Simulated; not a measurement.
# NbP: magnetic order and moments, part 2 of 2

The task, for NbP: relax the cell, then find which magnetic order is lowest.

DFT PBE, scalar-relativistic, plane waves, PAW for the base; runs at other levels say so in their headings and inputs. Steps at another level of theory say so in their titles or inputs.

**5. Magnetic start: large parallel starting moments**

input.yaml

```yaml
crystal:
  lattice:
    - [0.0, 2.7925009406, 2.7925009406]
    - [2.7925009406, 0.0, 2.7925009406]
    - [2.7925009406, 2.7925009406, 0.0]
  atoms:
    - { symbol: Nb, position: [0.0, 0.0, 0.0], spin: 2.5 }
    - { symbol: P, position: [0.25, 0.25, 0.25] }
basis:
  ecutwfc: 420
kpoints:
  mp_grid: { grid: [14, 14, 14] }
hamiltonian:
  xc: pbe
scf:
  occupations: { method: gaussian, width: 0.1 }
  lower_state_search: "off"
output:
  forces: true
  stress: true
  eigenvalues: true
  populations: true
magnetization:
  spin_polarized: true
```

The run is started by

```bash
$ dft run input.yaml --threads 1 --pin off --max-ram 2560MiB --backend cpu --events-out ev --progress --plain --runs-dir out
```

Output, shortened:

```text
Warning: RAYON_NUM_THREADS=1 ignored (pool sized by the plan → 1); use --threads N
[...]
Pseudopotentials: kind: paw
Pseudopotential: Nb, paw, valence charge 13, recommended cutoff 420 eV (normal), Nb.paw
Pseudopotential: P, paw, valence charge 5, recommended cutoff 420 eV (normal), P.paw
Functional definition: PBE
[...]
Crystal: 2 atoms, lattice volume = 43.552 Å³
Basis set: ecut = 420 eV, 869 PW (Γ), exchange–correlation on 54×54×54 points (8 copies of the dense FFT grid, shifted against one another)
Bands: 15, of which v1, the nominal top of the filled ones, is band 9 counted from 1 (8 counted from 0)
Symmetry: 24 space group operations
Space group: F-43m (ITA 216), of the structure as read, at distance tolerance 3.5e-5 Å
Magnetic group: BNS 216.74 (UNI 1576), of the structure as read, at distance tolerance 3.5e-5 Å
k-points: 104 of 2744 (time reversal used)
[...]
Starting moments: Σ|m| = 2.5 μB on 1 of 2 sites
[...]
WARN: the starting moments were not kept: the SCF closed with an absolute magnetisation of 2.9e-6 μB, where they sum to 2.5 μB in size (1 site). That is at most 0.1 of that sum. Measured as dr2_m measures the in/out step, that magnetisation stands 1.7e-12 eV from none, at or under the [...]
Absolute magnetization: 0.0000 μB (∫|ρ↑−ρ↓|, with the PAW one-centre terms)
Spin contamination: 0.0000 ħ² per cell (⟨S²⟩ above its minimum at these occupations)
Per-site moments (μB) at R_I (Å): [(1.7448605517696986e-6, 0.9975804112937602), (-3.048705385148823e-8, 0.9975804112937602)]
Free energy (F): -5308.128524 eV
[...]
E sigma→0 (E₀):  -5308.122798 eV
Entropy (-TS):   -0.011452 eV (-5.726 meV/atom)
Fermi energy:    10.169934 eV
[...]
--- Forces (eV/Å), atoms counted from 1 ---
  atom   1  Nb     0.00000000    -0.00000000    -0.00000000
  atom   2  P      0.00000000     0.00000000     0.00000000
[...]
--- Stress (GPa, compression-positive) ---
       -0.022577       0.000000      -0.000000
        0.000000      -0.022577       0.000000
       -0.000000       0.000000      -0.022577
  P = ⅓ Tr σ = -0.0226 GPa (-0.226 kbar)
--- Band table (eV; the first three rows and the last of 208) ---
  k-point 0 ↑: bands = ["-45.1211", "-21.2029", "-21.2029", "-21.2029", "-1.2313", "6.4277", "6.4277", "6.4277", "10.1808", "10.1808", "13.0236", "15.8020", "15.8020", "15.8020", "18.5684"]
[...]
--- Löwdin populations: 2 sites ---
  site symbol       q [e]    m [muB]
     0     Nb     12.7706     0.0000
     1      P      5.1125    -0.0000
  spilling = 0.006494 (of n_electrons = 18.000000)
```

Run time: 19 s. Hardware: 1 thread of Intel Xeon Platinum 8488C (Sapphire Rapids), shared host; peak memory 0.48 GiB.

This run gives -2654.0614 eV/atom at zero smearing, pressure -0.02 GPa and no gap on the mesh. The moments have vanished. The log warns that the starting moments were lost.

**6. Magnetic start: antiferromagnetic, doubled cell, propagation vector (0, 0, 1/2)**

input.yaml

```yaml
crystal:
  lattice:
    - [0.0, 2.7925009406, 2.7925009406]
    - [2.7925009406, 0.0, 2.7925009406]
    - [5.5850018812, 5.5850018812, 0.0]
  atoms:
    - { symbol: Nb, position: [0.0, 0.0, 0.0], spin: 1.0 }
    - { symbol: P, position: [0.25, 0.25, 0.125] }
    - { symbol: Nb, position: [0.0, 0.0, 0.5], spin: -1.0 }
    - { symbol: P, position: [0.25, 0.25, 0.625] }
basis:
  ecutwfc: 420
kpoints:
  mp_grid: { grid: [14, 14, 7] }
hamiltonian:
  xc: pbe
scf:
  occupations: { method: gaussian, width: 0.1 }
  lower_state_search: "off"
output:
  forces: true
  stress: true
  eigenvalues: true
  populations: true
magnetization:
  spin_polarized: true
```

The run is started by

```bash
$ dft run input.yaml --threads 1 --pin off --max-ram 2560MiB --backend cpu --events-out ev --progress --plain --runs-dir out
```

Output, shortened:

```text
Warning: RAYON_NUM_THREADS=1 ignored (pool sized by the plan → 1); use --threads N
[...]
[... 4 set-up lines as earlier in the session ...]
[...]
Crystal: 4 atoms, lattice volume = 87.104 Å³
Basis set: ecut = 420 eV, 1731 PW (Γ), exchange–correlation on 54×54×108 points (8 copies of the dense FFT grid, shifted against one another)
Bands: 23, of which v1, the nominal top of the filled ones, is band 18 counted from 1 (17 counted from 0)
Symmetry: 6 space group operations
Space group: R3m (ITA 160), of the structure as read, at distance tolerance 4.4e-5 Å
Magnetic group: BNS 160.68 (UNI 1298), of the structure as read, at distance tolerance 4.4e-5 Å
k-points: 144 of 1372 (time reversal used)
[...]
Starting moments: Σ|m| = 2 μB on 2 of 4 sites
Starting magnetic order: antiferromagnet; a translation exchanges its spin sublattices: spin-degenerate at every k-point
[...]
WARN: the starting moments were not kept: the SCF closed with an absolute magnetisation of 1.0e-4 μB, where they sum to 2 μB in size (2 sites). That is at most 0.1 of that sum. Measured as dr2_m measures the in/out step, that magnetisation stands 1.1e-9 eV from none, at or under the [...]
Per-site moments (μB) at R_I (Å): [(-2.9684343815237913e-5, 0.9975804112937602), (3.983594570364135e-7, 0.9975804112937602), (2.9684343815237913e-5, 0.9975804112937602), (-3.983594570364153e-7, 0.9975804112937602)]
Free energy (F): -10616.257047 eV
[...]
E sigma→0 (E₀):  -10616.245595 eV
Entropy (-TS):   -0.022904 eV (-5.726 meV/atom)
Fermi energy:    10.169932 eV
[...]
--- Forces (eV/Å), atoms counted from 1 ---
  atom   1  Nb     0.00000012     0.00000012    -0.00000012
  atom   2  P     -0.00000011    -0.00000011     0.00000011
  atom   3  Nb     0.00000012     0.00000012    -0.00000012
  atom   4  P     -0.00000011    -0.00000011     0.00000011
[...]
--- Stress (GPa, compression-positive) ---
       -0.022580       0.000001      -0.000001
        0.000001      -0.022580      -0.000001
       -0.000001      -0.000001      -0.022580
  P = ⅓ Tr σ = -0.0226 GPa (-0.226 kbar)
--- Band table (eV; the first three rows and the last of 288) ---
[... band rows left out ...]
[...]
--- Löwdin populations: 4 sites ---
  site symbol       q [e]    m [muB]
     0     Nb     12.7706    -0.0001
     1      P      5.1125     0.0000
     2     Nb     12.7706     0.0001
     3      P      5.1125    -0.0000
  spilling = 0.006494 (of n_electrons = 36.000000)
```

Run time: 48 s. Hardware: 1 thread of Intel Xeon Platinum 8488C (Sapphire Rapids), shared host; peak memory 0.63 GiB.

This run gives -2654.0614 eV/atom at zero smearing, pressure -0.02 GPa and no gap on the mesh. The moments have vanished. The log warns that the starting moments were lost.

**7. Which state is lowest**

All runs keep the base geometry. A propagation vector, in units of the reciprocal vectors, doubles the cell. Energies are extrapolated to zero smearing. Site moments are spin moments in atom-centred spheres that scale with the neighbour distance.

```
                                                          start                    ends  energy above the lowest (meV/atom)  site moments (μB)  gap on the mesh (eV)  pressure (GPa)  CPU time
                                                        no spin  non-magnetic (imposed)                                0.00               none                 metal             0.0     9.5 s
                                large parallel starting moments            non-magnetic                                0.00     none over 0.05                 metal             0.0      19 s
antiferromagnetic, doubled cell, propagation vector (0, 0, 1/2)            non-magnetic                                0.00     none over 0.05                 metal             0.0      48 s
```

**8. Magnetic start with r2SCAN: no spin polarisation**

input.yaml

```yaml
crystal:
  lattice:
    - [0.0, 2.7925009406, 2.7925009406]
    - [2.7925009406, 0.0, 2.7925009406]
    - [2.7925009406, 2.7925009406, 0.0]
  atoms:
    - { symbol: Nb, position: [0.0, 0.0, 0.0] }
    - { symbol: P, position: [0.25, 0.25, 0.25] }
basis:
  ecutwfc: 500
kpoints:
  mp_grid: { grid: [14, 14, 14] }
hamiltonian:
  xc: r2scan
scf:
  occupations: { method: gaussian, width: 0.1 }
  lower_state_search: "off"
output:
  forces: true
  stress: true
  eigenvalues: true
```

The run is started by

```bash
$ dft run input.yaml --threads 1 --pin off --max-ram 2560MiB --backend cpu --events-out ev --progress --plain --runs-dir out
```

Output, shortened:

```text
Warning: RAYON_NUM_THREADS=1 ignored (pool sized by the plan → 1); use --threads N
[...]
[... 1 set-up line as earlier in the session ...]
Pseudopotential: Nb, paw, valence charge 13, recommended cutoff 500 eV (meta_gga), Nb.paw
Pseudopotential: P, paw, valence charge 5, recommended cutoff 500 eV (meta_gga), P.paw
Functional definition: r2SCAN
[...]
Crystal: 2 atoms, lattice volume = 43.552 Å³
Basis set: ecut = 500 eV, 1067 PW (Γ), exchange–correlation on 120×120×120 points (64 copies of the dense FFT grid, shifted against one another)
Bands: 13, of which v1, the nominal top of the filled ones, is band 9 counted from 1 (8 counted from 0)
[... 2 set-up lines as earlier in the session ...]
k-points: 104 of 2744 (time reversal used)
[...]
SCF iter   1: F=-5323.102737 eV  HF=-5323.138452 eV  |F-HF|=3.57e-2  |Δ(HF+E_count)|=         —  Δρ=9.24e-3  dr2=5.69e-2  dr2_τ=2.77e-2  ethr=1.77e-3  ⟨swp⟩=5.6  Hψ=8786  notcnv=0
[...]
SCF iter   7: F=-5323.134954 eV  HF=-5323.134954 eV  |F-HF|=9.05e-9  |Δ(HF+E_count)|=   1.04e-6  Δρ=5.17e-6  dr2=1.31e-8  dr2_τ=1.09e-9  ethr=5.56e-10  ⟨swp⟩=5.0  Hψ=7885  notcnv=0
[...]
SCF converged after 7 iterations
Free energy (F): -5323.134954 eV
[...]
E sigma→0 (E₀):  -5323.129428 eV
Entropy (-TS):   -0.011052 eV (-5.526 meV/atom)
Fermi energy:    10.244068 eV
[...]
--- Forces (eV/Å), atoms counted from 1 ---
  atom   1  Nb     0.00000000    -0.00000000     0.00000000
  atom   2  P      0.00000000     0.00000000     0.00000000
[...]
--- Stress (GPa, compression-positive) ---
       -0.907660      -0.000000      -0.000000
       -0.000000      -0.907660      -0.000000
       -0.000000      -0.000000      -0.907660
  P = ⅓ Tr σ = -0.9077 GPa (-9.077 kbar)
--- Band table (eV; the first three rows and the last of 104) ---
  k-point 0: bands = ["-46.9813", "-22.3417", "-22.3417", "-22.3417", "-1.8205", "6.1542", "6.1542", "6.1542", "10.2932", "10.2932", "13.4686", "16.0819", "16.0819"]
[...]
```

It took 7.7 s on 1 thread of Intel Xeon Platinum 8488C (Sapphire Rapids), shared host; peak memory 0.56 GiB.

Result: -2661.5647 eV/atom at zero smearing, pressure -0.91 GPa and no gap on the mesh.

**9. Magnetic start with r2SCAN: large parallel starting moments**

Changes to input.yaml since step 8:

```diff
@@ -6,3 +6,3 @@
   atoms:
-    - { symbol: Nb, position: [0.0, 0.0, 0.0] }
+    - { symbol: Nb, position: [0.0, 0.0, 0.0], spin: 2.5 }
     - { symbol: P, position: [0.25, 0.25, 0.25] }
@@ -21 +21,4 @@
   eigenvalues: true
+  populations: true
+magnetization:
+  spin_polarized: true
```

The run is started by

```bash
$ dft run input.yaml --threads 1 --pin off --max-ram 2560MiB --backend cpu --events-out ev --progress --plain --runs-dir out
```

Output, shortened:

```text
Warning: RAYON_NUM_THREADS=1 ignored (pool sized by the plan → 1); use --threads N
[...]
[... 4 set-up lines as earlier in the session ...]
[...]
Crystal: 2 atoms, lattice volume = 43.552 Å³
Basis set: ecut = 500 eV, 1067 PW (Γ), exchange–correlation on 120×120×120 points (64 copies of the dense FFT grid, shifted against one another)
Bands: 15, of which v1, the nominal top of the filled ones, is band 9 counted from 1 (8 counted from 0)
[... 2 set-up lines as earlier in the session ...]
Magnetic group: BNS 216.74 (UNI 1576), of the structure as read, at distance tolerance 3.5e-5 Å
k-points: 104 of 2744 (time reversal used)
[...]
Per-site moments (μB) at R_I (Å): [(0.0016554740075719915, 0.9975804112937602), (-4.291954995112235e-5, 0.9975804112937602)]
Free energy (F): -5323.134954 eV
[...]
E sigma→0 (E₀):  -5323.129428 eV
Entropy (-TS):   -0.011052 eV (-5.526 meV/atom)
Fermi energy:    10.244101 eV
[...]
--- Forces (eV/Å), atoms counted from 1 ---
  atom   1  Nb     0.00000000    -0.00000000     0.00000000
  atom   2  P      0.00000000     0.00000000     0.00000000
[...]
--- Stress (GPa, compression-positive) ---
       -0.907653      -0.000000      -0.000000
       -0.000000      -0.907653      -0.000000
       -0.000000       0.000000      -0.907653
  P = ⅓ Tr σ = -0.9077 GPa (-9.077 kbar)
--- Band table (eV; the first three rows and the last of 208) ---
  k-point 0 ↑: bands = ["-46.9821", "-22.3427", "-22.3427", "-22.3427", "-1.8205", "6.1538", "6.1538", "6.1538", "10.2918", "10.2918", "13.4686", "16.0816", "16.0816", "16.0816", "19.0905"]
[...]
--- Löwdin populations: 2 sites ---
  site symbol       q [e]    m [muB]
     0     Nb     12.7244     0.0028
     1      P      5.1536    -0.0003
  spilling = 0.006775 (of n_electrons = 18.000000)
```

Run time: 2.1 min. Hardware: 1 thread of Intel Xeon Platinum 8488C (Sapphire Rapids), shared host; peak memory 0.64 GiB.

Read-out: -2661.5647 eV/atom at zero smearing, pressure -0.91 GPa and no gap on the mesh. The moments have vanished. The log warns that the starting moments were lost; that the state wasn't tested for a lower one.

**10. Which state is lowest with r2SCAN**

All runs keep the base geometry. Energies are extrapolated to zero smearing. The moments by site are integrated in spheres around the atoms, sized by the neighbour distance.

```
                          start                    ends  energy above the lowest (meV/atom)  site moments (μB)  gap on the mesh (eV)  pressure (GPa)  CPU time
                        no spin  non-magnetic (imposed)                                0.00               none                 metal            -0.9     7.7 s
large parallel starting moments            non-magnetic                                0.00     none over 0.05                 metal            -0.9   2.1 min
```

**11. Outcome**

This closing draws on all 2 parts. Changes of volume or cell count from the first structure of part 1.

| quantity | value |
| --- | --- |
| relaxed cell (conventional) | a = 5.585 Å, b = 5.585 Å, c = 5.585 Å, α = 90.00°, β = 90.00°, γ = 90.00° |
| space group (0.01 Å) | F-43m (No. 216) |
| volume | 21.78 Å³/atom |
| formation energy (elements from runs with the same settings, not shown) | -0.08 eV/atom |
| magnetic state | non-magnetic from all starts in the table |
| magnetic state with r2SCAN | non-magnetic from all starts in the table |

In words: The cell grew by 11.6 % in volume on relaxing. All starts in the table end without moments: as far as tried, the cell is non-magnetic at this level. All starts in the table with r2SCAN end without moments: as far as tried, the cell is non-magnetic at this level.
